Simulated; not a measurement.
HfGe:

```xyz
2
Lattice="3.5008 0.0000 0.0000 0.0000 3.5008 0.0000 0.0000 0.0000 3.5008" Properties=species:S:1:pos:R:3 pbc="T T T"
Hf    0.0000    0.0000    0.0000
Ge    1.7504    1.7504    1.7504
```

The cell was built by a generator and needn't be a form met in nature.

* Program: an electronic-structure code
* Task: relaxation of cell and atoms
* Functional: LDA
* Potentials or basis: built-in PAW
* Cutoff: 420 eV (not typed: the program's choice for these potentials)
* k mesh: 8 × 8 × 8
* Occupations: fermi-dirac, width 0.05 eV
* Spin: no spin polarisation

At the start: volume 21.45 Å³/atom.

**Question.** How do energy, volume and symmetry change on relaxing?

**Answer.** It ends after 6 steps and the volume is 17.55 Å³/atom (-18.2 %); space group Pm-3m (No. 221, to 0.05 Å).

The path:
```
step  energy change (eV)  largest force (eV/Å)  volume (Å³)
   1              0.0000                0.0000        42.91
   2             -0.4773                0.0000        36.93
   3             -0.5072                0.0000        34.33
   4             -0.5145                0.0000        35.13
   5             -0.5146                0.0000        35.11
   6             -0.5130                0.0000        35.11
```

Final structure:
```
CELL_PARAMETERS angstrom
3.27447 0.00000 0.00000
0.00000 3.27447 0.00000
0.00000 0.00000 3.27447
ATOMIC_POSITIONS crystal
Hf 0.00000 0.00000 0.00000
Ge 0.50000 0.50000 0.50000
```

Caveat: the volume moved by over 15 %; the plane-wave basis is chosen anew once the cell has moved, so the energies of steps on either side of that aren't comparable; the PAW data sets come from PBE, with cores solved anew for the run's functional, which leaves a small shift of forces and pressure.

Timing: the LDA cell relaxation behind this (2 atoms in its input) needed 8.7 s of wall time on 2 threads of Arm Neoverse V1, with a peak memory of 0.35 GiB. Command: `dft run input.yaml --threads 2 --pin off --max-ram 5632MiB --backend cpu --events-out ev --progress --plain --runs-dir out`. The host was shared, so the time is rough. The program was a development build.
